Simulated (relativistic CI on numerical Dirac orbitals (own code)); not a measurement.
# Lv³⁺: one ion under different settings

How much do the settings matter for Lv³⁺? One ion, several inputs.

Method: Dirac-Coulomb-Breit CI, KLI orbitals optimised for each configuration, model QED (radiative potential, 1s self-energy scaled to tabulated hydrogen-like ionisation energies), numerical settings as typed. Code: relativistic CI on numerical Dirac orbitals (own code) version 3.

## Step 1: Starting point

- ion: Lv³⁺ (Lv IV)
- nuclear charge: 116
- electrons: 113
- isotope: A = 293

## Step 2: A try

Settings, as recorded:

```ini
atom Lv  Z=116  charge=3  electrons=113
nucleus A=293  rms_radius_fm=6.1226
hamiltonian dirac-coulomb  breit=on  qed=on  c_scale=0.05
orbitals kli  potential=per-configuration
slater_scale 1
correlation none
mixing on
grid step=0.0125 r_max=98.4
scf mixing=0.4 start=green max_iterations=59 tolerance=2e-08 node_fill=0.05
configurations
  [Rn] 5f14 6d10 7s2 7p
  [Rn] 5f14 6d10 7s2 7d
  [Rn] 5f14 6d10 7s 7p2
  [Rn] 5f14 6d10 7s2 8s
  [Rn] 5f14 6d10 7s2 7f
end
```

Launch:

```sh
$ python run_levels.py task.json out
```

One command runs all members of the session, one after another, from task.json.

From the run's result record (rounded, not every field):

```text
{
  "status": "not_converged",
  "warnings": ["SCF of 1s2 2s2 2p6 3s2 3p6 3d10 4s2 4p6 4d10 4f14 5s2 5p6 5d10 5f14 6s2 6p6 6d10 7s2 7p stopped: an orbital could not be found"],
  "scf_steps of the first configuration [iteration, E_Ha, residual, outer_eigenvalue_Ha]": [
    [0, "-", "-", "1s not found"]
  ]
}
```

Wall time 0.0027 s (1 thread, shared host).

What went wrong: the run ended without a result. During the SCF the search lost an orbital: no solution with the right number of nodes was found in that cycle's potential. The input had speed-of-light factor 0.05. The cure is to restore the usual settings.

## Step 3: The mended input

Settings, as recorded:

```ini
atom Lv  Z=116  charge=3  electrons=113
nucleus A=293  rms_radius_fm=6.1226
hamiltonian dirac-coulomb  breit=on  qed=on  c_scale=1
orbitals kli  potential=per-configuration
slater_scale 1
correlation none
mixing on
grid step=0.0125 r_max=98.4
scf mixing=0.4 start=green max_iterations=150 tolerance=2e-08 node_fill=0.05
configurations
  [Rn] 5f14 6d10 7s2 7p
  [Rn] 5f14 6d10 7s2 7d
  [Rn] 5f14 6d10 7s 7p2
  [Rn] 5f14 6d10 7s2 8s
  [Rn] 5f14 6d10 7s2 7f
end
```

Results of the run:

```text
{
  "status": "converged",
  "levels [i, E_cm, J2, conf, term, w_term, w_jj]": [
    [0, 0, 1, "7s2 7p", "2P*", 1, 1],
    [1, 78487.246, 3, "7s2 7p", "2P*", 1, 1],
    [2, 92429.985, 1, "7s 7p2", "4P", 0.6605, 0.9445],
    [3, 150626.73, 1, "7s2 8s", "2S", 0.982, 0.982],
    [4, 150745.9, 3, "7s 7p2", "4P", 0.8636, 0.9573],
    [5, 159679.39, 5, "7s2 7d", "2D", 0.3701, 0.6243],
    [6, 165139.14, 3, "7s2 7d", "2D", 0.8155, 0.8155],
    [7, 177620.97, 5, "7s2 7d", "2D", 0.6187, 0.6187],
    [8, 180474.4, 3, "7s 7p2", "2D", 0.5816, 0.8438],
    [9, 182147.32, 1, "7s 7p2", "2P", 0.7072, 0.9138],
    [10, 238944.54, 7, "7s2 7f", "2F*", 1, 1],
    [11, 239033.41, 5, "7s2 7f", "2F*", 1, 1],
    [12, 241257.62, 5, "7s 7p2", "2D", 0.501, 0.9583],
    [13, 262553.34, 3, "7s 7p2", "2P", 0.7113, 0.9645],
    "... 1 more rows left out ..."
  ],
  "total_energy [Ha]": -52048.050403,
  "n_levels_all": 15,
  "overlap": 3.52993e-11,
  "scf_iterations": [13, 13, 13, 13, 15],
  "orbital_energies [Ha]": {"1s": -7745.72, "2s": -1602.77, "2p1/2": -1568.39, "2p3/2": -1080.25, "3s": -434.157, "3p1/2": -415.945, "3p3/2": -297.238, "3d3/2": -267.452, "3d5/2": -248.168, "4s": -127.404, "4p1/2": -118.162, "4p3/2": -83.8932, "4d3/2": -69.3036, "4d5/2": -63.9952, "4f5/2": -44.9448, "4f7/2": -43.3663, "5s": -35.1576, "5p1/2": -30.9051, "5p3/2": -20.9157, "5d3/2": -14.6614, "5d5/2": -13.2877, "5f5/2": -5.82742, "5f7/2": -5.51846, "6s": -8.03541, "6p1/2": -6.41344, "6p3/2": -4.12808, "6d3/2": -2.19776, "6d5/2": -1.99063, "7s": -1.85553, "7p1/2": -1.43221, "7p3/2": -1.1003},
  "configurations [conf, odd, states, E_av_Ha, breit_Ha, qed_Ha]": [
    ["7s2 7p", 1, 6, -52204.4701, 92.09, 64.57],
    ["7s2 7d", 0, 10, -52203.93213, 92.09, 64.57],
    ["7s 7p2", 0, 30, -52203.81157, 92.09, 64.57],
    ["7s2 8s", 0, 2, -52204.01721, 92.09, 64.57],
    ["7s2 7f", 1, 14, -52203.61694, 92.09, 64.57]
  ],
  "scf_steps of the first configuration [iteration, E_Ha, residual, outer_eigenvalue_Ha]": [
    [1, -52113.24331, 3.86, -1.903],
    [2, -52193.12228, 1.79, -1.283],
    [3, -52203.19093, 0.582, -1.117],
    [4, -52204.42711, 0.146, -1.122],
    [5, -52204.46445, 0.0377, -1.106],
    [6, -52204.46659, 0.0124, -1.098],
    [7, -52204.47187, 0.00867, -1.102],
    [8, -52204.47023, 0.000795, -1.101],
    [9, -52204.47011, 5.17e-05, -1.1],
    [10, -52204.4701, 7.1e-06, -1.1],
    [11, -52204.4701, 6.27e-07, -1.1],
    [12, -52204.4701, 5.99e-08, -1.1],
    [13, -52204.4701, 8.72e-10, -1.1]
  ]
}
```

It took 1 s on 1 thread, shared host.

## Step 4: Nuclear radius 7.9594, iteration limit 30

Settings, as recorded:

```ini
atom Lv  Z=116  charge=3  electrons=113
nucleus A=293  rms_radius_fm=7.9594
hamiltonian dirac-coulomb  breit=on  qed=on  c_scale=1
orbitals kli  potential=per-configuration
slater_scale 1
correlation none
mixing on
grid step=0.0125 r_max=98.4
scf mixing=0.4 start=green max_iterations=30 tolerance=2e-08 node_fill=0.05
configurations
  [Rn] 5f14 6d10 7s2 7p
  [Rn] 5f14 6d10 7s2 7d
  [Rn] 5f14 6d10 7s 7p2
  [Rn] 5f14 6d10 7s2 8s
  [Rn] 5f14 6d10 7s2 7f
end
```

Results of the run:

```text
{
  "status": "converged",
  "levels [i, E_cm, J2, conf, term, w_term]": [
    [0, 0, 1, "7s2 7p", "2P*", 1],
    [1, 78134.537, 3, "7s2 7p", "2P*", 1],
    [2, 91008.332, 1, "7s 7p2", "4P", 0.6619],
    [3, 149030.36, 3, "7s 7p2", "4P", 0.8715],
    [4, 150734.34, 1, "7s2 8s", "2S", 0.9805],
    [5, 158439.78, 5, "7s 7p2", "2D", 0.3801],
    [6, 164580.31, 3, "7s2 7d", "2D", 0.7945],
    [7, 176835.47, 5, "7s2 7d", "2D", 0.656],
    "... 7 more rows left out ..."
  ],
  "total_energy [Ha]": -51965.183448,
  "n_levels_all": 15,
  "overlap": 3.35485e-11,
  "scf_iterations": [13, 13, 13, 13, 15],
  "orbital_energies [Ha]": {"1s": -7716.36, "2s": -1596.23, "2p1/2": -1567.05, "2p3/2": -1080.44, "3s": -432.549, "3p1/2": -415.575, "3p3/2": -297.301, "3d3/2": -267.511, "3d5/2": -248.221, "4s": -126.935, "4p1/2": -118.056, "4p3/2": -83.9161, "4d3/2": -69.3245, "4d5/2": -64.014, "4f5/2": -44.9611, "4f7/2": -43.3819, "5s": -35.0166, "5p1/2": -30.8756, "5p3/2": -20.9239, "5d3/2": -14.6684, "5d5/2": -13.2941, "5f5/2": -5.83215, "5f7/2": -5.52301, "6s": -7.99945, "6p1/2": -6.40731, "6p3/2": -4.13079, "6d3/2": -2.19967, "6d5/2": -1.99234, "7s": -1.84952, "7p1/2": -1.43175, "7p3/2": -1.10115},
  "configurations [conf, odd, states, E_av_Ha, breit_Ha, qed_Ha]": [
    ["7s2 7p", 1, 6, -52120.20697, 91.66, 63.6],
    ["7s2 7d", 0, 10, -52119.66894, 91.66, 63.6],
    ["7s 7p2", 0, 30, -52119.55586, 91.66, 63.6],
    ["7s2 8s", 0, 2, -52119.75238, 91.66, 63.6],
    ["7s2 7f", 1, 14, -52119.35362, 91.66, 63.6]
  ],
  "scf_steps of the first configuration [iteration, E_Ha, residual, outer_eigenvalue_Ha]": [
    [1, -52029.39022, 3.85, -1.903],
    [2, -52108.93337, 1.78, -1.284],
    [3, -52118.93908, 0.579, -1.118],
    [4, -52120.16441, 0.146, -1.123],
    [5, -52120.20147, 0.0375, -1.107],
    [6, -52120.20348, 0.0123, -1.099],
    [7, -52120.20873, 0.00862, -1.103],
    [8, -52120.2071, 0.000784, -1.101],
    [9, -52120.20698, 5.14e-05, -1.101],
    [10, -52120.20697, 7.1e-06, -1.101],
    [11, -52120.20697, 6.2e-07, -1.101],
    [12, -52120.20697, 5.91e-08, -1.101],
    [13, -52120.20697, 8.66e-10, -1.101]
  ]
}
```

It took 1 s on 1 thread, shared host.

The changed nuclear radius is not that of the isotope named.

## Step 5: Grid step 0.03, Breit term off

Settings, as recorded:

```ini
atom Lv  Z=116  charge=3  electrons=113
nucleus A=293  rms_radius_fm=6.1226
hamiltonian dirac-coulomb  breit=off  qed=on  c_scale=1
orbitals kli  potential=per-configuration
slater_scale 1
correlation none
mixing on
grid step=0.03 r_max=98.4
scf mixing=0.4 start=green max_iterations=150 tolerance=2e-08 node_fill=0.05
configurations
  [Rn] 5f14 6d10 7s2 7p
  [Rn] 5f14 6d10 7s2 7d
  [Rn] 5f14 6d10 7s 7p2
  [Rn] 5f14 6d10 7s2 8s
  [Rn] 5f14 6d10 7s2 7f
end
```

Results of the run:

```text
{
  "status": "converged",
  "levels [i, E_cm, J2, conf, term, w_term]": [
    [0, 0, 1, "7s2 7p", "2P*", 1],
    [1, 79597.948, 3, "7s2 7p", "2P*", 1],
    [2, 91849.313, 1, "7s 7p2", "4P", 0.6578],
    [3, 151263.89, 3, "7s 7p2", "4P", 0.866],
    [4, 151652.28, 1, "7s2 8s", "2S", 0.9815],
    [5, 160428.63, 5, "7s 7p2", "2D", 0.3711],
    [6, 166154.53, 3, "7s2 7d", "2D", 0.8085],
    [7, 178590, 5, "7s2 7d", "2D", 0.6357],
    "... 7 more rows left out ..."
  ],
  "total_energy [Ha]": -52140.140718,
  "n_levels_all": 15,
  "overlap": 1.44489e-08,
  "scf_iterations": [13, 13, 13, 13, 15],
  "orbital_energies [Ha]": {"1s": -7745.72, "2s": -1602.77, "2p1/2": -1568.39, "2p3/2": -1080.25, "3s": -434.157, "3p1/2": -415.945, "3p3/2": -297.238, "3d3/2": -267.452, "3d5/2": -248.168, "4s": -127.404, "4p1/2": -118.162, "4p3/2": -83.8932, "4d3/2": -69.3036, "4d5/2": -63.9952, "4f5/2": -44.9448, "4f7/2": -43.3663, "5s": -35.1576, "5p1/2": -30.9051, "5p3/2": -20.9157, "5d3/2": -14.6614, "5d5/2": -13.2877, "5f5/2": -5.82742, "5f7/2": -5.51846, "6s": -8.03541, "6p1/2": -6.41343, "6p3/2": -4.12808, "6d3/2": -2.19776, "6d5/2": -1.99063, "7s": -1.85553, "7p1/2": -1.43221, "7p3/2": -1.1003},
  "configurations [conf, odd, states, E_av_Ha, breit_Ha, qed_Ha]": [
    ["7s2 7p", 1, 6, -52204.46875, 0, 64.57],
    ["7s2 7d", 0, 10, -52203.93078, 0, 64.57],
    ["7s 7p2", 0, 30, -52203.81022, 0, 64.57],
    ["7s2 8s", 0, 2, -52204.01586, 0, 64.57],
    ["7s2 7f", 1, 14, -52203.6156, 0, 64.57]
  ],
  "scf_steps of the first configuration [iteration, E_Ha, residual, outer_eigenvalue_Ha]": [
    [1, -52113.24201, 3.86, -1.903],
    [2, -52193.12093, 1.79, -1.283],
    [3, -52203.18957, 0.582, -1.117],
    [4, -52204.42576, 0.146, -1.122],
    [5, -52204.4631, 0.0377, -1.106],
    [6, -52204.46524, 0.0124, -1.098],
    [7, -52204.47052, 0.00867, -1.102],
    [8, -52204.46889, 0.000795, -1.101],
    [9, -52204.46877, 5.17e-05, -1.1],
    [10, -52204.46875, 7.1e-06, -1.1],
    [11, -52204.46875, 6.27e-07, -1.1],
    [12, -52204.46875, 5.99e-08, -1.1],
    [13, -52204.46875, 8.73e-10, -1.1]
  ]
}
```

Wall time 0.4 s (1 thread, shared host).

[end of part 1 of 2]
